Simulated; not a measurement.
**CH7BFNSi: molecular dynamics**

Aim: follow the molecule's vibrations and see whether its bonds hold. The start is relaxed first. Runs: 166 steps of 0.5 fs under a Langevin thermostat at 300 K; 40 steps of 3 fs at constant energy, with velocities drawn for 200 K; 166 steps of 0.25 fs at constant energy, with velocities drawn for 200 K. SMILES of the start: NC[SiH2]BF.

Program: an electronic-structure code. Level of theory: RKS PBE-D4/6-31G. These are calculated values, not measurements.

## (1) The system as given

Bond lengths: N1–C2 1.467 Å, C2–Si3 1.854 Å, Si3–B4 1.887 Å, B4–F5 1.460 Å, N1–H6 1.039 Å, N1–H7 1.093 Å, C2–H8 1.064 Å, C2–H9 1.088 Å, Si3–H10 1.494 Å, Si3–H11 1.501 Å, B4–H12 1.203 Å. Angles (14 of 18 angles, heavy atoms first): N1–C2–Si3 108.1°, C2–Si3–B4 112.6°, Si3–B4–F5 122.0°, N1–C2–H8 110.4°, N1–C2–H9 109.6°, Si3–C2–H8 108.2°, Si3–C2–H9 110.7°, C2–N1–H6 109.0°, C2–N1–H7 104.8°, C2–Si3–H10 109.1°, C2–Si3–H11 109.1°, B4–Si3–H10 108.2°, B4–Si3–H11 110.7°, Si3–B4–H12 119.3°.

Coordinates:

```xyz
12

N     0.1116    1.4682    1.4717
C    -0.5004    0.7482    0.3501
Si    0.5438   -0.7383   -0.0184
B    -0.1130   -1.7408   -1.4760
F    -0.3633   -1.1348   -2.7802
H     0.9404    1.9918    1.1262
H    -0.5818    2.2838    1.6910
H    -1.4761    0.4130    0.6118
H    -0.5574    1.4028   -0.5175
H     1.9313   -0.2924   -0.3467
H     0.6359   -1.5902    1.2138
H    -0.4939   -2.8666   -1.2917
```

## (2) Relaxing the start

The input, input.yaml:

```yaml
crystal:
  periodic: [false, false, false]
  atoms:
    - { symbol: "N", position_ang: [0.1116, 1.4682, 1.4717] }
    - { symbol: C, position_ang: [-0.5004, 0.7482, 0.3501] }
    - { symbol: Si, position_ang: [0.5438, -0.7383, -0.0184] }
    - { symbol: B, position_ang: [-0.113, -1.7408, -1.476] }
    - { symbol: F, position_ang: [-0.3633, -1.1348, -2.7802] }
    - { symbol: H, position_ang: [0.9404, 1.9918, 1.1262] }
    - { symbol: H, position_ang: [-0.5818, 2.2838, 1.691] }
    - { symbol: H, position_ang: [-1.4761, 0.413, 0.6118] }
    - { symbol: H, position_ang: [-0.5574, 1.4028, -0.5175] }
    - { symbol: H, position_ang: [1.9313, -0.2924, -0.3467] }
    - { symbol: H, position_ang: [0.6359, -1.5902, 1.2138] }
    - { symbol: H, position_ang: [-0.4939, -2.8666, -1.2917] }
basis:
  gaussian: { orbitals: "6-31G" }
hamiltonian:
  xc: pbe
  dispersion: d4
relax:
  f_tol: 0.02
  max_steps: 40
scf:
  lower_state_search: "off"
```

Run with:

```console
$ dft run input.yaml --threads 1 --pin off --max-ram 2048MiB --backend cpu --events-out ev --progress --plain --runs-dir out
```

Log, cut to the lines that bear on the results:

```text
Warning: RAYON_NUM_THREADS=1 ignored (pool sized by the plan → 1); use --threads N
[...]
Functional definition: PBE
[...]
891 factors; integrals over basis functions are off by at most 2.2e-4 eV
[...]
mean field -13897.53887942 eV, -510.7251337285 hartree, gradient 2.4e-6 eV, S^2 0.000000; 0 other end points of the search recorded, 0 dependent functions left out
[...]
reference -13897.53890928 eV, -510.7251348259 hartree; 24, 24 occupied and 39, 39 virtual orbitals, 891 factors
relax step   1: F+E_penalty+E_count = -13897.75815860 eV  Δ(F+E_penalty+E_count) = +0.000e0 eV  max|allowed force component| = 3.139e0 eV/Å  Δτ_max = 0.0000 Å  (16 SCF iters, accepted)
[...]
relax step   6: F+E_penalty+E_count = -13898.43782177 eV  Δ(F+E_penalty+E_count) = -4.367e-3 eV  max|allowed force component| = 1.993e-1 eV/Å  Δτ_max = 0.0582 Å  (18 SCF iters, accepted)
[...]
relax step  11: F+E_penalty+E_count = -13898.44298169 eV  Δ(F+E_penalty+E_count) = -4.996e-4 eV  max|allowed force component| = 2.448e-2 eV/Å  Δτ_max = 0.0120 Å  (19 SCF iters, accepted)
[...]
relax step  16: F+E_penalty+E_count = -13898.44410459 eV  Δ(F+E_penalty+E_count) = -2.707e-4 eV  max|allowed force component| = 1.083e-1 eV/Å  Δτ_max = 0.0497 Å  (19 SCF iters, accepted)
[...]
relax step  20: F+E_penalty+E_count = -13898.44492798 eV  Δ(F+E_penalty+E_count) = -1.957e-4 eV  max|allowed force component| = 6.105e-2 eV/Å  Δτ_max = 0.0286 Å  (18 SCF iters, accepted)
relax step  21: F+E_penalty+E_count = -13898.44511799 eV  Δ(F+E_penalty+E_count) = -1.900e-4 eV  max|allowed force component| = 7.528e-2 eV/Å  Δτ_max = 0.0322 Å  (18 SCF iters, accepted)
```

## (3) The output, continued: start relaxed

The log, continued:

```text
relax step  22: F+E_penalty+E_count = -13898.44533400 eV  Δ(F+E_penalty+E_count) = -2.160e-4 eV  max|allowed force component| = 8.082e-2 eV/Å  Δτ_max = 0.0408 Å  (18 SCF iters, accepted)
relax step  23: F+E_penalty+E_count = -13898.44554978 eV  Δ(F+E_penalty+E_count) = -2.158e-4 eV  max|allowed force component| = 8.596e-2 eV/Å  Δτ_max = 0.0400 Å  (18 SCF iters, accepted)
relax step  24: F+E_penalty+E_count = -13898.43910955 eV  Δ(F+E_penalty+E_count) = +6.440e-3 eV  max|allowed force component| = 3.196e-1 eV/Å  Δτ_max = 0.1463 Å  (19 SCF iters, rejected (line search))
relax step  25: F+E_penalty+E_count = -13898.44535253 eV  Δ(F+E_penalty+E_count) = +1.973e-4 eV  max|allowed force component| = 5.210e-2 eV/Å  Δτ_max = 0.0099 Å  (14 SCF iters, rejected (line search))
relax step  26: F+E_penalty+E_count = -13898.44572129 eV  Δ(F+E_penalty+E_count) = -1.715e-4 eV  max|allowed force component| = 3.724e-2 eV/Å  Δτ_max = 0.0048 Å  (14 SCF iters, accepted)
relax step  27: F+E_penalty+E_count = -13898.44572347 eV  Δ(F+E_penalty+E_count) = -2.184e-6 eV  max|allowed force component| = 4.062e-2 eV/Å  Δτ_max = 0.0019 Å  (12 SCF iters, accepted)
[...]
relax step  28: F+E_penalty+E_count = -13898.44594610 eV  Δ(F+E_penalty+E_count) = -2.226e-4 eV  max|allowed force component| = 3.817e-2 eV/Å  Δτ_max = 0.0452 Å  (18 SCF iters, accepted)
these checks for a lower state are left out or cut short: stability, starts, cluster_reference, orbital_swaps, neighbouring_geometries, increment
891 factors; integrals over basis functions are off by at most 2.3e-4 eV
mean field -13898.23190108 eV, -510.7506018049 hartree, gradient 2.4e-6 eV, S^2 0.000000; 0 other end points of the search recorded, 0 dependent functions left out
the calculation of the forces begins
reference -13898.23193296 eV, -510.7506029762 hartree; 24, 24 occupied and 39, 39 virtual orbitals, 891 factors
relax step  29: F+E_penalty+E_count = -13898.44606257 eV  Δ(F+E_penalty+E_count) = -1.165e-4 eV  max|allowed force component| = 4.845e-2 eV/Å  Δτ_max = 0.0393 Å  (18 SCF iters, accepted)
these checks for a lower state are left out or cut short: stability, starts, cluster_reference, orbital_swaps, neighbouring_geometries, increment
891 factors; integrals over basis functions are off by at most 2.3e-4 eV
mean field -13898.23204136 eV, -510.7506069601 hartree, gradient 2.0e-6 eV, S^2 0.000000; 0 other end points of the search recorded, 0 dependent functions left out
the calculation of the forces begins
reference -13898.23207325 eV, -510.7506081318 hartree; 24, 24 occupied and 39, 39 virtual orbitals, 891 factors
relax step  30: F+E_penalty+E_count = -13898.44618773 eV  Δ(F+E_penalty+E_count) = -1.252e-4 eV  max|allowed force component| = 3.090e-2 eV/Å  Δτ_max = 0.0217 Å  (19 SCF iters, accepted)
these checks for a lower state are left out or cut short: stability, starts, cluster_reference, orbital_swaps, neighbouring_geometries, increment
891 factors; integrals over basis functions are off by at most 2.3e-4 eV
mean field evaluation 224: about -13898.2321 eV, gradient 5.2e-5 eV
mean field -13898.23213664 eV, -510.7506104616 hartree, gradient 2.1e-6 eV, S^2 0.000000; 0 other end points of the search recorded, 0 dependent functions left out
the calculation of the forces begins
reference -13898.23216856 eV, -510.7506116344 hartree; 24, 24 occupied and 39, 39 virtual orbitals, 891 factors
relax step  31: F+E_penalty+E_count = -13898.44628244 eV  Δ(F+E_penalty+E_count) = -9.471e-5 eV  max|allowed force component| = 3.593e-2 eV/Å  Δτ_max = 0.0300 Å  (19 SCF iters, accepted)
these checks for a lower state are left out or cut short: stability, starts, cluster_reference, orbital_swaps, neighbouring_geometries, increment
891 factors; integrals over basis functions are off by at most 2.3e-4 eV
mean field -13898.23211225 eV, -510.7506095651 hartree, gradient 2.0e-6 eV, S^2 0.000000; 0 other end points of the search recorded, 0 dependent functions left out
the calculation of the forces begins
reference -13898.23214419 eV, -510.7506107387 hartree; 24, 24 occupied and 39, 39 virtual orbitals, 891 factors
relax step  32: F+E_penalty+E_count = -13898.44629033 eV  Δ(F+E_penalty+E_count) = -7.893e-6 eV  max|allowed force component| = 4.789e-2 eV/Å  Δτ_max = 0.0343 Å  (18 SCF iters, accepted)
these checks for a lower state are left out or cut short: stability, starts, cluster_reference, orbital_swaps, neighbouring_geometries, increment
891 factors; integrals over basis functions are off by at most 2.3e-4 eV
mean field -13898.23217037 eV, -510.7506117011 hartree, gradient 1.0e-6 eV, S^2 0.000000; 0 other end points of the search recorded, 0 dependent functions left out
the calculation of the forces begins
reference -13898.23220231 eV, -510.7506128748 hartree; 24, 24 occupied and 39, 39 virtual orbitals, 891 factors
relax step  33: F+E_penalty+E_count = -13898.44635116 eV  Δ(F+E_penalty+E_count) = -6.083e-5 eV  max|allowed force component| = 3.106e-2 eV/Å  Δτ_max = 0.0062 Å  (13 SCF iters, accepted)
these checks for a lower state are left out or cut short: stability, starts, cluster_reference, orbital_swaps, neighbouring_geometries, increment
891 factors; integrals over basis functions are off by at most 2.3e-4 eV
mean field -13898.23217392 eV, -510.7506118314 hartree, gradient 1.8e-6 eV, S^2 0.000000; 0 other end points of the search recorded, 0 dependent functions left out
the calculation of the forces begins
reference -13898.23220584 eV, -510.7506130044 hartree; 24, 24 occupied and 39, 39 virtual orbitals, 891 factors
relax step  34: F+E_penalty+E_count = -13898.44634619 eV  Δ(F+E_penalty+E_count) = +4.976e-6 eV  max|allowed force component| = 3.301e-2 eV/Å  Δτ_max = 0.0085 Å  (13 SCF iters, rejected (line search))
these checks for a lower state are left out or cut short: stability, starts, cluster_reference, orbital_swaps, neighbouring_geometries, increment
891 factors; integrals over basis functions are off by at most 2.3e-4 eV
mean field -13898.23221415 eV, -510.7506133100 hartree, gradient 1.6e-6 eV, S^2 0.000000; 0 other end points of the search recorded, 0 dependent functions left out
the calculation of the forces begins
reference -13898.23224609 eV, -510.7506144835 hartree; 24, 24 occupied and 39, 39 virtual orbitals, 891 factors
relax step  35: F+E_penalty+E_count = -13898.44638736 eV  Δ(F+E_penalty+E_count) = -3.620e-5 eV  max|allowed force component| = 1.400e-2 eV/Å  Δτ_max = 0.0041 Å  (13 SCF iters, accepted)
Total energy: -13898.44641929 eV, -510.7584852037 hartree
Atom 0 at     0.133493     1.663673     1.358372 Å, force     0.004088    -0.003464     0.008913 eV/Å
Atom 1 at    -0.540660     0.840193     0.358222 Å, force     0.001645    -0.007237    -0.009966 eV/Å
Atom 2 at     0.484261    -0.790534     0.069205 Å, force    -0.001764     0.007716     0.004557 eV/Å
Atom 3 at    -0.121410    -1.835035    -1.569557 Å, force    -0.001389    -0.014003    -0.005168 eV/Å
Atom 4 at    -0.625813    -1.127253    -2.644337 Å, force    -0.002409     0.006404    -0.003603 eV/Å
Atom 5 at     1.077205     1.965181     1.121724 Å, force     0.001204     0.001740    -0.000458 eV/Å
Atom 6 at    -0.425508     2.397651     1.791593 Å, force    -0.001983     0.004172    -0.000990 eV/Å
Atom 7 at    -1.530740     0.542519     0.748751 Å, force    -0.001050     0.000181     0.001377 eV/Å
Atom 8 at    -0.722792     1.320281    -0.632323 Å, force    -0.000951    -0.000596    -0.000134 eV/Å
Atom 9 at     1.923949    -0.349688    -0.182226 Å, force     0.000018    -0.000569    -0.000280 eV/Å
Atom 10 at     0.503018    -1.648499     1.318063 Å, force     0.000335    -0.000635     0.000311 eV/Å
Atom 11 at    -0.077903    -3.033789    -1.703387 Å, force     0.002255     0.006291     0.005442 eV/Å
Dipole moment:    -0.058101     0.258990     0.044619 e Å
Checks for a lower state left out: stability, starts, cluster_reference, orbital_swaps, neighbouring_geometries, increment
```

Run time: 2 min. Hardware: 1 thread of Arm Neoverse V1, shared host; peak memory 0.17 GiB.

Relaxation path, one in 2:

```tsv
step	energy from step 1 (eV)	largest force component (eV/Å)
1	0.0000	3.1388
3x	-0.2757	3.5262
5	-0.6753	0.2667
7	-0.6824	0.0986
9	-0.6843	0.0763
11	-0.6848	0.0245
13	-0.6852	0.0294
15	-0.6857	0.0699
17x	-0.6802	0.3331
19	-0.6866	0.0335
21	-0.6870	0.0753
23	-0.6874	0.0860
25x	-0.6872	0.0521
27	-0.6876	0.0406
29	-0.6879	0.0485
31	-0.6881	0.0359
33	-0.6882	0.0311
35	-0.6882	0.0140
```

Step 1 is the start. 7 steps were tried and not accepted (marked x).

After: Bond lengths: N1–C2 1.460 Å, C2–Si3 1.948 Å, Si3–B4 2.036 Å, B4–F5 1.382 Å, N1–H6 1.019 Å, N1–H7 1.019 Å, C2–H8 1.105 Å, C2–H9 1.116 Å, Si3–H10 1.527 Å, Si3–H11 1.515 Å, B4–H12 1.207 Å. Angles (14 of 18 angles, heavy atoms first): N1–C2–Si3 109.3°, C2–Si3–B4 113.1°, Si3–B4–F5 118.2°, N1–C2–H8 108.9°, N1–C2–H9 116.1°, Si3–C2–H8 107.4°, Si3–C2–H9 108.3°, C2–N1–H6 115.8°, C2–N1–H7 116.4°, C2–Si3–H10 106.2°, C2–Si3–H11 111.0°, B4–Si3–H10 107.2°, B4–Si3–H11 112.1°, Si3–B4–H12 126.0°.

## (4) Run 1

166 steps of 0.5 fs under a Langevin thermostat at 300 K, from the relaxed start.

The input, input.yaml:

```yaml
crystal:
  periodic: [false, false, false]
  atoms:
    - { symbol: "N", position_ang: [0.133493, 1.663673, 1.358372] }
    - { symbol: C, position_ang: [-0.54066, 0.840193, 0.358222] }
    - { symbol: Si, position_ang: [0.484261, -0.790534, 0.069205] }
    - { symbol: B, position_ang: [-0.12141, -1.835035, -1.569557] }
    - { symbol: F, position_ang: [-0.625813, -1.127253, -2.644337] }
    - { symbol: H, position_ang: [1.077205, 1.965181, 1.121724] }
    - { symbol: H, position_ang: [-0.425508, 2.397651, 1.791593] }
    - { symbol: H, position_ang: [-1.53074, 0.542519, 0.748751] }
    - { symbol: H, position_ang: [-0.722792, 1.320281, -0.632323] }
    - { symbol: H, position_ang: [1.923949, -0.349688, -0.182226] }
    - { symbol: H, position_ang: [0.503018, -1.648499, 1.318063] }
    - { symbol: H, position_ang: [-0.077903, -3.033789, -1.703387] }
basis:
  gaussian: { orbitals: "6-31G" }
hamiltonian:
  xc: pbe
  dispersion: d4
md:
  timestep: 0.5
  n_steps: 166
  ensemble: nvt_langevin
  temperature: 300.0
  initial_velocities: maxwell_boltzmann
  seed: 756444
  friction: 0.05
scf:
  lower_state_search: "off"
```

Run with:

```console
$ dft run input.yaml --threads 1 --pin off --max-ram 2048MiB --backend cpu --events-out ev --progress --plain --runs-dir out
```

Log, cut to the lines that bear on the results:

```text
Warning: RAYON_NUM_THREADS=1 ignored (pool sized by the plan → 1); use --threads N
[...]
Functional definition: PBE
[...]
892 factors; integrals over basis functions are off by at most 2.3e-4 eV
[...]
mean field -13898.23220502 eV, -510.7506129743 hartree, gradient 2.0e-6 eV, S^2 0.000000; 0 other end points of the search recorded, 0 dependent functions left out
[...]
reference -13898.23223707 eV, -510.7506141523 hartree; 24, 24 occupied and 39, 39 virtual orbitals, 892 factors
[...]
md step    80: t =    40.00 fs  T =   188.0 K  F+E_penalty+E_count = -13898.16127167 eV  E_kin = 0.291673 eV  (20 SCF iters, 3 dispersion substeps)
md step    81: t =    40.50 fs  T =   212.0 K  F+E_penalty+E_count = -13898.17483286 eV  E_kin = 0.328829 eV  (20 SCF iters, 3 dispersion substeps)
md step    82: t =    41.00 fs  T =   216.4 K  F+E_penalty+E_count = -13898.19524216 eV  E_kin = 0.335598 eV  (19 SCF iters, 3 dispersion substeps)
```

(Part 1 of 3 ends here.)
